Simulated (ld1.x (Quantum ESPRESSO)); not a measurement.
# A TM potential for Pa, from input to tests

Do these settings give a usable potential? It is generated, then checked for transferability, scattering, ghosts and hardness.

Method: ld1.x (Quantum ESPRESSO) 7.5, PBE, scalar-relativistic.

## (1) Starting point

Typed settings, in words:

| Quantity | Value |
| --- | --- |
| element | protactinium (Pa, Z = 91) |
| type | norm-conserving Troullier–Martins (Kleinman–Bylander form) |
| frozen core | [Rn] |
| valence charge | 5 |
| reference configuration | 5f2 6d1 7s2 7p0 |
| partial waves | 7s (bound): rc 3.10 bohr; 7p (bound, empty): rc 3.34 bohr; 6d (bound): rc 2.26 bohr; 5f (bound): rc 1.04 bohr |
| local potential | all-electron potential smoothed inside 3.14 bohr (lloc = -1) |
| core correction | Bessel-smoothed model core inside 0.75 bohr |

The outer shells as boxes (Hund's rule for the drawing; the calculation is spin-unpolarised):

```
[Rn] core
5f [↑ ][↑ ][  ][  ][  ][  ][  ]
6d [↑ ][  ][  ][  ][  ]
7s [↑↓]
7p [  ][  ][  ]
```

An earlier all-electron run gives the scale for the radii.

All-electron outer shells of the reference configuration (PBE, scalar-relativistic, ld1.x):

```tsv
shell	level (eV)	outermost node (bohr)	outermost maximum (bohr)
6s	-45.67	0.80	1.39
6p	-22.40	0.91	1.65
7s	-4.16	1.79	3.54
6d	-2.37	1.10	2.46
5f	-2.35	0.45	1.11
7p	-1.16	2.27	5.02
```

## (2) Generation

The input, Pa.in:

```
 &input
   title='Pa', zed=91., rel=1, dft='PBE', iswitch=3,
   config='[Rn] 5f2 6d1 7s2 7p0',
   nld=4, rlderiv=3.65, eminld=-2.0, emaxld=5.0, deld=0.02
 /
 &inputp
   pseudotype=2, tm=.true., lloc=-1, rcloc=3.14,
   nlcc=.true., new_core_ps=.true., rcore=0.75,
   file_pseudopw='Pa.UPF', file_wfcaegen='ae.wfc', file_wfcncgen='nc.wfc', file_beta='beta', file_chi='chi'
 /
4
7S  1  0   2.00   0.00  3.10  3.10  0.0
7P  2  1   0.00   0.00  3.34  3.34  0.0
6D  3  2   1.00   0.00  2.26  2.26  0.0
5F  4  3   2.00   0.00  1.04  1.04  0.0
 &test
   configts(1)='5f2 6d1 7s2 7p0'
 /
```

Command:

```bash
$ ld1.x < Pa.in > Pa.out
```

The output, Pa.out (without the banner and most projector matrices):

```text
     Program LD1 v.7.5
     --------------------------- All-electron run ----------------------------

     Pa
     scalar relativistic calculation

     atomic number is 91.00
     dft =PBE   lsd =0 sic =0 latt =0  beta=0.20 tr2=1.0E-14
     Exchange-correlation= PBE
                           (   1   4   3   4   0   0   0)
     mesh =1291 r(mesh) = 100.90107 a.u. xmin = -7.00 dx = 0.01250
     1 Ry =  13.60569312 eV, c = 137.03599908

     n l     nl                  e(Ry)          e(Ha)          e(eV)
     1 0     1S 1( 2.00)     -8309.3682     -4154.6841   -113054.7136
     2 0     2S 1( 2.00)     -1547.1086      -773.5543    -21049.4855
     2 1     2P 1( 6.00)     -1289.2158      -644.6079    -17540.6744
     3 0     3S 1( 2.00)      -389.0937      -194.5469     -5293.8897
     3 1     3P 1( 6.00)      -317.3391      -158.6695     -4317.6178
     4 0     4S 1( 2.00)       -98.3996       -49.1998     -1338.7954
     4 1     4P 1( 6.00)       -74.9632       -37.4816     -1019.9258
     3 2     3D 1(10.00)      -254.2546      -127.1273     -3459.3097
     5 0     5S 1( 2.00)       -21.6565       -10.8282      -294.6516
     5 1     5P 1( 6.00)       -14.4733        -7.2367      -196.9195
     4 2     4D 1(10.00)       -51.0837       -25.5419      -695.0297
     6 0     6S 1( 2.00)        -3.3570        -1.6785       -45.6739
     5 2     5D 1(10.00)        -6.8434        -3.4217       -93.1086
     4 3     4F 1(14.00)       -25.6422       -12.8211      -348.8803
     6 1     6P 1( 6.00)        -1.6463        -0.8231       -22.3986
     5 3     5F 1( 2.00)        -0.1726        -0.0863        -2.3489
     6 2     6D 1( 1.00)        -0.1739        -0.0869        -2.3655
     7 0     7S 1( 2.00)        -0.3059        -0.1529        -4.1615
     7 1     7P 1( 0.00)        -0.0856        -0.0428        -1.1643

     final scf error:  9.7E-15 reached in  32 iterations

     Etot =  -54411.832581 Ry,  -27205.916291 Ha, -740310.696359 eV

     Ekin =   63787.026326 Ry,   31893.513163 Ha,  867866.705417 eV
     Encl = -137565.747270 Ry,  -68782.873635 Ha,-1871677.341586 eV
     Eh   =   20292.241777 Ry,   10146.120889 Ha,  276090.014398 eV
     Exc  =    -925.353414 Ry,    -462.676707 Ha,  -12590.074588 eV

     normalization and overlap integrals

     s(1S/1S) =  1.000000  <r> =   0.0139  <r2> =    0.0003  r(max) =   0.0082
     s(2S/2S) =  1.000000  <r> =   0.0582  <r2> =    0.0040  r(max) =   0.0492
     s(2P/2P) =  1.000000  <r> =   0.0541  <r2> =    0.0036  r(max) =   0.0419
     s(3S/3S) =  1.000000  <r> =   0.1502  <r2> =    0.0258  r(max) =   0.1390
     s(3P/3P) =  1.000000  <r> =   0.1543  <r2> =    0.0276  r(max) =   0.1407
     s(4S/4S) =  1.000000  <r> =   0.3258  <r2> =    0.1197  r(max) =   0.3093
     s(4P/4P) =  1.000000  <r> =   0.3506  <r2> =    0.1395  r(max) =   0.3293
     s(3D/3D) =  1.000000  <r> =   0.1403  <r2> =    0.0230  r(max) =   0.1152
     s(5S/5S) =  1.000000  <r> =   0.6818  <r2> =    0.5194  r(max) =   0.6467
     s(5P/5P) =  1.000000  <r> =   0.7680  <r2> =    0.6617  r(max) =   0.7147
     s(4D/4D) =  1.000000  <r> =   0.3642  <r2> =    0.1526  r(max) =   0.3334
     s(6S/6S) =  1.000000  <r> =   1.5090  <r2> =    2.5431  r(max) =   1.3863
     s(5D/5D) =  1.000000  <r> =   0.9066  <r2> =    0.9337  r(max) =   0.8201
     s(4F/4F) =  1.000000  <r> =   0.3622  <r2> =    0.1539  r(max) =   0.2906
     s(6P/6P) =  1.000000  <r> =   1.8638  <r2> =    3.9117  r(max) =   1.6514
     s(5F/5F) =  1.000000  <r> =   1.6147  <r2> =    3.3747  r(max) =   1.1070
     s(6D/6D) =  1.000000  <r> =   3.3389  <r2> =   13.3847  r(max) =   2.4636
     s(7S/7S) =  1.000000  <r> =   4.1363  <r2> =   19.3408  r(max) =   3.5400
     s(7P/7P) =  1.000000  <r> =   6.1627  <r2> =   43.6164  r(max) =   5.0236

     ------------------------ End of All-electron run ------------------------

     --------------------- Generating NC pseudopotential ---------------------

      Generating local potential from pseudized AE potential:
      Matching radius rcloc =   3.1400

      Local pseudo, rcloc= 3.124 Estimated cut-off energy=     2.54 Ry

      Computing core charge for nlcc:

       r > 0.75 : true rho core
      Core charge pseudized with two Bessel functions
      Integrated core pseudo-charge :  36.99

      Wfc   7S  rcut= 3.124  Using Troullier-Martins method

      Wfc   7P  rcut= 3.367  Using Troullier-Martins method

      Wfc   6D  rcut= 2.257  Using Troullier-Martins method

      Wfc   5F  rcut= 1.040  Using Troullier-Martins method

     ------------------- End of pseudopotential generation -------------------

     [... the all-electron block is printed once more ...]


     Computing logarithmic derivative in   3.65249
     Computing logarithmic derivative in   3.65249
     Computing the partial wave expansion
     R is outside the sphere for l=    0 j= 0.00
     R is outside the sphere for l=    1 j= 0.00
     R is outside the sphere for l=    2 j= 0.00
     R is outside the sphere for l=    3 j= 0.00

     ---------------------- Testing the pseudopotential ----------------------

     Pa
     scalar relativistic calculation

     atomic number is 91.00   valence charge is  5.00
     dft =PBE   lsd =0 sic =0 latt =0  beta=0.20 tr2=1.0E-14
     mesh =1291 r(mesh) = 100.90107 xmin = -7.00 dx = 0.01250

     n l     nl             e AE (Ry)        e PS (Ry)    De AE-PS (Ry)
     4 3     5F   1( 2.00)       -0.17264       -0.17232       -0.00032
     3 2     6D   1( 1.00)       -0.17386       -0.17385       -0.00000
     1 0     7S   1( 2.00)       -0.30586       -0.30586       -0.00000
     2 1     7P   1( 0.00)       -0.08557       -0.08557       -0.00000

     eps = 6.6E-15  iter =  8

     Etot =  -54411.832581 Ry,  -27205.916291 Ha, -740310.696359 eV
     Etotps =  -103.711125 Ry,     -51.855563 Ha,   -1411.061746 eV

     Ekin =      21.383354 Ry,      10.691677 Ha,     290.935347 eV
     Encl =     -20.260041 Ry,     -10.130020 Ha,    -275.651896 eV
     Ehrt =       7.859798 Ry,       3.929899 Ha,     106.938005 eV
     Ecxc =     -99.901335 Ry,     -49.950667 Ha,   -1359.226900 eV
     (Ecc =     -94.969531 Ry,     -47.484766 Ha,   -1292.126300 eV)
     Epseu=     -12.792902 Ry,      -6.396451 Ha,    -174.056302 eV

     ---------------------- End of pseudopotential test ----------------------
```

It took 2.1 s on 1 thread of Neoverse-V2, shared host. (Generation and the later configuration tests together.)

Partial waves on a coarse radial grid (AE all-electron, PS pseudo):

| r (bohr) | 7p AE | 7p PS | 6d AE | 6d PS |
| --- | --- | --- | --- | --- |
| 0.167 | 0.0061 | 0.0076 | 0.0235 | 0.0009 |
| 0.334 | -0.0529 | 0.0284 | 0.1294 | 0.0071 |
| 0.501 | 0.0849 | 0.0577 | -0.1208 | 0.0232 |
| 0.668 | 0.1088 | 0.0885 | -0.2582 | 0.0525 |
| 0.835 | 0.0317 | 0.1143 | -0.2236 | 0.0962 |
| 1.002 | -0.0676 | 0.1305 | -0.0940 | 0.1538 |
| 1.169 | -0.1441 | 0.1360 | 0.0630 | 0.2224 |
| 1.336 | -0.1849 | 0.1329 | 0.2110 | 0.2975 |
| 1.503 | -0.1919 | 0.1249 | 0.3346 | 0.3733 |
| 1.670 | -0.1728 | 0.1159 | 0.4303 | 0.4434 |
| 1.837 | -0.1354 | 0.1089 | 0.4992 | 0.5022 |
| 2.004 | -0.0869 | 0.1058 | 0.5455 | 0.5457 |
| 2.171 | -0.0327 | 0.1080 | 0.5732 | 0.5732 |
| 2.338 | 0.0233 | 0.1166 | 0.5866 | 0.5866 |
| 2.505 | 0.0784 | 0.1327 | 0.5892 | 0.5892 |
| 2.672 | 0.1309 | 0.1570 | 0.5838 | 0.5838 |
| 2.839 | 0.1798 | 0.1891 | 0.5727 | 0.5727 |
| 3.006 | 0.2246 | 0.2265 | 0.5577 | 0.5577 |
| 3.173 | 0.2650 | 0.2651 | 0.5399 | 0.5399 |
| 3.340 | 0.3009 | 0.3009 | 0.5203 | 0.5203 |
| 3.507 | 0.3324 | 0.3324 | 0.4996 | 0.4996 |
| 3.674 | 0.3597 | 0.3597 | 0.4781 | 0.4781 |
| 3.841 | 0.3828 | 0.3828 | 0.4564 | 0.4564 |
| 4.008 | 0.4021 | 0.4021 | 0.4346 | 0.4346 |
| 4.175 | 0.4177 | 0.4177 | 0.4129 | 0.4129 |
| 4.342 | 0.4299 | 0.4299 | 0.3915 | 0.3915 |

(Continued in part 2 of 2.)
